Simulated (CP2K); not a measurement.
# C2H3BS (SMILES BSC#C): GFN1-xTB, part 2 of 2

CP2K 2026.2.

## (3) The doublet anion, same level

File molecule.xyz:

```xyz
7

B     -0.717320     1.454900     0.075740
S      0.173880     0.496840     1.240950
C      0.568350    -0.888100     0.336220
C      0.861950    -1.876650    -0.275910
H     -0.890180     1.061750    -1.008140
H     -1.111890     2.485320     0.455820
H      1.115210    -2.734060    -0.824680
```

File job.inp:

```
&GLOBAL
    PROJECT job
    RUN_TYPE ENERGY_FORCE
    PRINT_LEVEL MEDIUM
&END GLOBAL

&FORCE_EVAL
    METHOD QUICKSTEP
    &DFT
        CHARGE -1
        MULTIPLICITY 2
        UKS T
        &QS
            METHOD XTB
            EPS_DEFAULT 1.0E-10
            &XTB
                GFN_TYPE 1
                CHECK_ATOMIC_CHARGES F
            &END XTB
        &END QS
        &POISSON
            PERIODIC NONE
            POISSON_SOLVER ANALYTIC
        &END POISSON
        &SCF
            SCF_GUESS ATOMIC
            EPS_SCF 1.0E-06
            MAX_SCF 80
            &DIAGONALIZATION
                ALGORITHM STANDARD
            &END DIAGONALIZATION
            &MIXING
                METHOD DIRECT_P_MIXING
                ALPHA 0.4
            &END MIXING
        &END SCF
        &PRINT
            &MOMENTS
                PERIODIC F
                REFERENCE COM
                MAX_MOMENT 1
            &END MOMENTS
            &MO ON
                ENERGIES T
                OCCUPATION_NUMBERS T
                NDIGITS 6
                &EACH
                    QS_SCF 0
                &END EACH
                ADD_LAST NUMERIC
            &END MO
            &HIRSHFELD OFF
            &END HIRSHFELD
        &END PRINT
    &END DFT
    &SUBSYS
        &CELL
            ABC 14.2 17.2 14.2
            PERIODIC NONE
        &END CELL
        &TOPOLOGY
            COORD_FILE_NAME molecule.xyz
            COORD_FILE_FORMAT XYZ
            &CENTER_COORDINATES
            &END CENTER_COORDINATES
        &END TOPOLOGY
    &END SUBSYS
    &PRINT
        &FORCES ON
        &END FORCES
    &END PRINT
&END FORCE_EVAL
```

The run is started by

```bash
$ OMP_NUM_THREADS=1 cp2k.psmp -i job.inp -o job.out
```

The program printed:

```text
CP2K| version string:                                       CP2K version 2026.2
 CP2K| Input file name                                                   job.inp

 GLOBAL| Basis set file name                                           BASIS_SET
 GLOBAL| Potential file name                                           POTENTIAL
 GLOBAL| Coordinate file name                                       molecule.xyz
 GLOBAL| Method name                                                        CP2K
 GLOBAL| Project name                                                        job
 GLOBAL| Run type                                                   ENERGY_FORCE
 GLOBAL| FFT library                                                       FFTW3
 GLOBAL| Diagonalization library                                       ScaLAPACK
 GLOBAL| Global print level                                               MEDIUM
 GLOBAL| Total number of message passing processes                             1
 GLOBAL| Number of threads for this process                                    1
 GLOBAL| CPU model name                                                  UNKNOWN

 CELL| Volume [angstrom^3]:                                          3468.208000
 CELL| Vector a [angstrom]:      14.200     0.000     0.000   |a| =    14.200000
 CELL| Vector b [angstrom]:       0.000    17.200     0.000   |b| =    17.200000
 CELL| Vector c [angstrom]:       0.000     0.000    14.200   |c| =    14.200000
 CELL| Angle (b,c), alpha [degree]:                                    90.000000
 CELL| Angle (a,c), beta  [degree]:                                    90.000000
 CELL| Angle (a,b), gamma [degree]:                                    90.000000
 CELL| Numerically orthorhombic:                                             YES
 CELL| Periodicity                                                          NONE

 GENERATE|  Preliminary Number of Bonds generated:                             0
 GENERATE|  Achieved consistency in connectivity generation.

 xTB| Parameter file                                             xTB1_parameters
 xTB| Basis expansion STO-NG                                                   6
 xTB| Basis expansion STO-NG for Hydrogen                                      4
 xTB| Repulsive pair potential accuracy                               0.1000E-09
 xTB| Repulsive enhancement factor                                      0.000000
 xTB| Halogen interaction potential                                            T
 xTB| Halogen interaction potential cutoff radius                         20.000
 xTB| Nonbonded interactions                                                   F
 xTB| vdW potential type:                                              DFTD3(BJ)
 xTB| D3 Dispersion: Parameter                                         dftd3.dat
 xTB| Huckel constants ks kp kd                        1.850     2.250     2.000
 xTB| Huckel constants ksp k2sh                                  2.080     2.850
 xTB| Mataga-Nishimoto exponent                                            2.000
 xTB| Repulsion potential exponent                                         1.500
 xTB| Coordination number scaling kcn(s) kcn(p) kc     0.006    -0.003    -0.005
 xTB| Electronegativity scaling                                           -0.007
 xTB| Halogen potential scaling kxr kx2                          1.300     0.440
 xTB| SCC mixer:                                                       AUTO
 xTB| tblite accuracy:                                                 1.000E+00
 xTB| tblite SCC mixer damping:                                            0.400
 xTB| tblite SCC mixer iterations:                                           250
 xTB| tblite SCC mixer memory:                                               250
 xTB| tblite SCC mixer solver:                                         GVD
 xTB| tblite SCC mixer omega0:                                         1.000E-02
 xTB| tblite SCC mixer min weight:                                     1.000E+00
 xTB| tblite SCC mixer max weight:                                     1.000E+05
 xTB| tblite SCC mixer weight factor:                                  1.000E-02

 vdW POTENTIAL|                                                   Pair Potential
 vdW POTENTIAL|          DFT-D3 (Version 3.1)
 vdW POTENTIAL|          Potential Form: S. Grimme et al, JCP 132: 154104 (2010)
 vdW POTENTIAL|          BJ Damping: S. Grimme et al, JCC 32: 1456 (2011)
 vdW POTENTIAL|          Cutoff Radius [Bohr]:                             15.00
 vdW POTENTIAL|          s6 Scaling Factor:                               1.0000
 vdW POTENTIAL|          a1 Damping Factor:                               0.6300
 vdW POTENTIAL|          s8 Scaling Factor:                               2.4000
 vdW POTENTIAL|          a2 Damping Factor:                               5.0000
 vdW POTENTIAL|          Cutoff for CN calculation:                   0.1000E-05

 ATOMIC KIND INFORMATION

  1. Atomic kind: B                                     Number of atoms:       1

     Orbital Basis Set                                              Boron_STO-6G

       Number of orbital shell sets:                                           2
       Number of orbital shells:                                               2
       Number of primitive Cartesian functions:                               12
       Number of Cartesian basis functions:                                    4
       Number of spherical basis functions:                                    4
       Norm type:                                                              2

[... 115 lines left out ...]
 Number of electrons:                                                         10
 Number of occupied orbitals:                                                 10
 Number of molecular orbitals:                                                10

 Number of orbital functions:                                                 27
 Number of independent orbital functions:                                     27

 SCF WAVEFUNCTION OPTIMIZATION

  Step     Update method      Time    Convergence         Total energy    Change
  ------------------------------------------------------------------------------
     1 P_Mix/Diag. 0.40E+00    0.0     0.31113952       -10.9772798852 -1.10E+01
     2 P_Mix/Diag. 0.40E+00    0.0     0.15754381       -10.9727602557  4.52E-03
     3 P_Mix/Diag. 0.40E+00    0.0     0.07650379       -10.9793111024 -6.55E-03
     4 DIIS/Diag.  0.14E-01    0.0     0.02593103       -10.9840351682 -4.72E-03
     5 DIIS/Diag.  0.25E-02    0.0     0.01585494       -10.9920253643 -7.99E-03
     6 DIIS/Diag.  0.35E-02    0.0     0.00900071       -10.9919907699  3.46E-05
     7 DIIS/Diag.  0.44E-03    0.0     0.00065818       -10.9920851379 -9.44E-05
     8 DIIS/Diag.  0.24E-03    0.0     0.00022405       -10.9920861751 -1.04E-06
     9 DIIS/Diag.  0.55E-04    0.0     0.00008327       -10.9920864447 -2.70E-07
    10 DIIS/Diag.  0.29E-04    0.0     0.00007751       -10.9920864486 -3.87E-09
    11 DIIS/Diag.  0.98E-05    0.0     0.00002630       -10.9920864530 -4.36E-09
    12 DIIS/Diag.  0.11E-05    0.0     0.00000203       -10.9920864536 -6.59E-10
    13 DIIS/Diag.  0.50E-06    0.0     0.00000082       -10.9920864536 -3.22E-12

  *** SCF run converged in    13 steps ***

  Core Hamiltonian energy:                                    -11.30360928785945
  Repulsive potential energy:                                   0.19652950151922
  Electronic energy:                                            0.11922059665115
  DFTB3 3rd order energy:                                      -0.00211776252630
  Dispersion energy:                                           -0.00210950141924
  Correction for halogen bonding:                               0.00000000000000

  Total energy:                                               -10.99208645363463

 MULLIKEN POPULATION ANALYSIS

 # Atom  Element  Kind  Atomic population (alpha,beta)   Net charge  Spin moment
      1   B          1           1.962625     1.290659    -0.253285     0.671966
      2   S          2           3.137089     3.034184    -0.171274     0.102905
      3   C          3           2.046482     1.952572     0.000946     0.093910
      4   C          3           2.226131     2.094913    -0.321044     0.131218
      5   H          4           0.560952     0.560952    -0.121903     0.000000
      6   H          4           0.567491     0.567491    -0.134981     0.000000
      7   H          4           0.499230     0.499229     0.001541     0.000001
 # Total charge and spin        11.000000    10.000000    -1.000000

 TB_DIPOLE| Dipole type                                             non-periodic
 TB_DIPOLE| Ref. Point [Bohr]      13.79514144      16.46702120      14.27669132
 TB_DIPOLE| Moment [a.u.]           0.63829667      -0.62637982       0.92327001
 TB_DIPOLE| Moment [Debye]          1.62238816      -1.59209853       2.34671808
 TB_DIPOLE| Derivative [a.u.]       0.00000000       0.00000000       0.00000000

 MO| ALPHA EIGENVALUES AND OCCUPATION NUMBERS
 MO|
 MO|  Index      Eigenvalue [a.u.]        Eigenvalue [eV]             Occupation
 MO|      1              -0.635017             -17.279705               1.000000
 MO|      2              -0.416704             -11.339087               1.000000
 MO|      3              -0.369076             -10.043081               1.000000
[... 7 lines of this table left out ...]
 MO|     11              -0.013951              -0.379621               1.000000
 MO| Sum:                                                              11.000000
 MO| E(Fermi):           -0.013951 a.u.         -0.379621 eV

 MO| BETA EIGENVALUES AND OCCUPATION NUMBERS
 MO|
 MO|  Index      Eigenvalue [a.u.]        Eigenvalue [eV]             Occupation
 MO|      1              -0.635017             -17.279705               1.000000
 MO|      2              -0.416704             -11.339087               1.000000
 MO|      3              -0.369076             -10.043081               1.000000
[... 6 lines of this table left out ...]
 MO|     10              -0.192579              -5.240345               1.000000
 MO| Sum:                                                              10.000000
 MO| E(Fermi):           -0.192579 a.u.         -5.240345 eV

 ENERGY| Total FORCE_EVAL ( QS ) energy [hartree]            -10.992086453635443

 FORCES| Atomic forces [hartree/bohr]
 FORCES|   Atom     x               y               z               |f|
 FORCES|      1 -1.68655325E-02  1.93602921E-02 -2.01599472E-02   3.26449165E-02
 FORCES|      2  2.70388452E-02 -4.30146455E-02  1.46875465E-02   5.28874550E-02
 FORCES|      3 -1.62969568E-02  6.25204850E-02  4.51778668E-02   7.88380714E-02
[... 4 lines of this table left out ...]
 FORCES| Sum     3.20923843E-17 -2.25514052E-17 -2.16840434E-17
 FORCES| Total atomic force                                       4.48183528E-17

 MEMORY| Estimated peak process memory [MiB]                                 152

 -------------------------------------------------------------------------------
 ----                             MULTIGRID INFO                            ----
 -------------------------------------------------------------------------------
 total grid count     :          3422              cutoff [a.u.]            1.00

 -------------------------------------------------------------------------------
 -                                                                             -
 -                                T I M I N G                                  -
 -                                                                             -
 -------------------------------------------------------------------------------
 SUBROUTINE                       CALLS  ASD         SELF TIME        TOTAL TIME
                                MAXIMUM       AVERAGE  MAXIMUM  AVERAGE  MAXIMUM
 CP2K                                 1  1.0    0.007    0.007    0.164    0.164
 qs_init_subsys                       1  2.0    0.003    0.003    0.110    0.110
 qs_dispersion_pairpot_init           1  3.0    0.095    0.095    0.095    0.095
 qs_forces                            1  2.0    0.000    0.000    0.044    0.044
 qs_energies                          1  3.0    0.000    0.000    0.041    0.041
 scf_env_do_scf                       1  4.0    0.000    0.000    0.036    0.036
 scf_env_do_scf_inner_loop           13  5.0    0.001    0.001    0.035    0.035
 qs_scf_new_mos                      13  6.0    0.000    0.000    0.030    0.030
 cp_dbcsr_plus_fm_fm_t               30  7.9    0.000    0.000    0.016    0.016
 calculate_dm_sparse                 28  7.0    0.000    0.000    0.015    0.015
 dbcsr_multiply_generic              30  8.9    0.001    0.001    0.013    0.013
 parser_read_line                   471  3.1    0.000    0.000    0.008    0.008
 parser_read_line_low                 5  4.6    0.008    0.008    0.008    0.008
 copy_dbcsr_to_fm                    52  7.4    0.000    0.000    0.008    0.008
 qs_diis_b_step                      12  7.0    0.000    0.000    0.007    0.007
 -------------------------------------------------------------------------------

 -------------------------------------------------------------------------------
```

Run time: 0.56 s. Hardware: 1 thread of Arm Neoverse N1, shared host; peak memory 0.15 GiB.

## (4) Outcome

The summary covers parts 1 to 2.

Level: GFN1-xTB.

| quantity | value |
| --- | --- |
| singlet C2H3BS: total energy | -10.85476 Eh |
| singlet C2H3BS: dipole moment (from atomic charges alone) | 0.20 D |
| singlet C2H3BS: HOMO energy | -11.70 eV |
| singlet C2H3BS: dispersion energy | -5.54 kJ/mol |
| singlet C2H3BS: largest force on an atom | 0.460 eV/Å |
| doublet anion: total energy | -10.99209 Eh |
| doublet anion: HOMO energy (highest over α and β) | -0.38 eV |
| doublet anion: dispersion energy | -5.54 kJ/mol |
| doublet anion: largest force on an atom | 4.054 eV/Å |
| vertical electron affinity (to the doublet anion) | 3.737 eV |

**Reading.** At fixed nuclei the extra electron is bound by 3.74 eV (361 kJ/mol). The largest force (singlet C2H3BS) is 0.46 eV/Å: the shape isn't a stationary point for this species at this level. A minimal valence basis can't be trusted even for the sign of an electron affinity. xTB total energies overstate such differences by several eV unless an empirical shift is taken off; none is applied here. The dipole (singlet C2H3BS) comes from point charges on the atoms alone, without atomic dipoles, so it is partial.
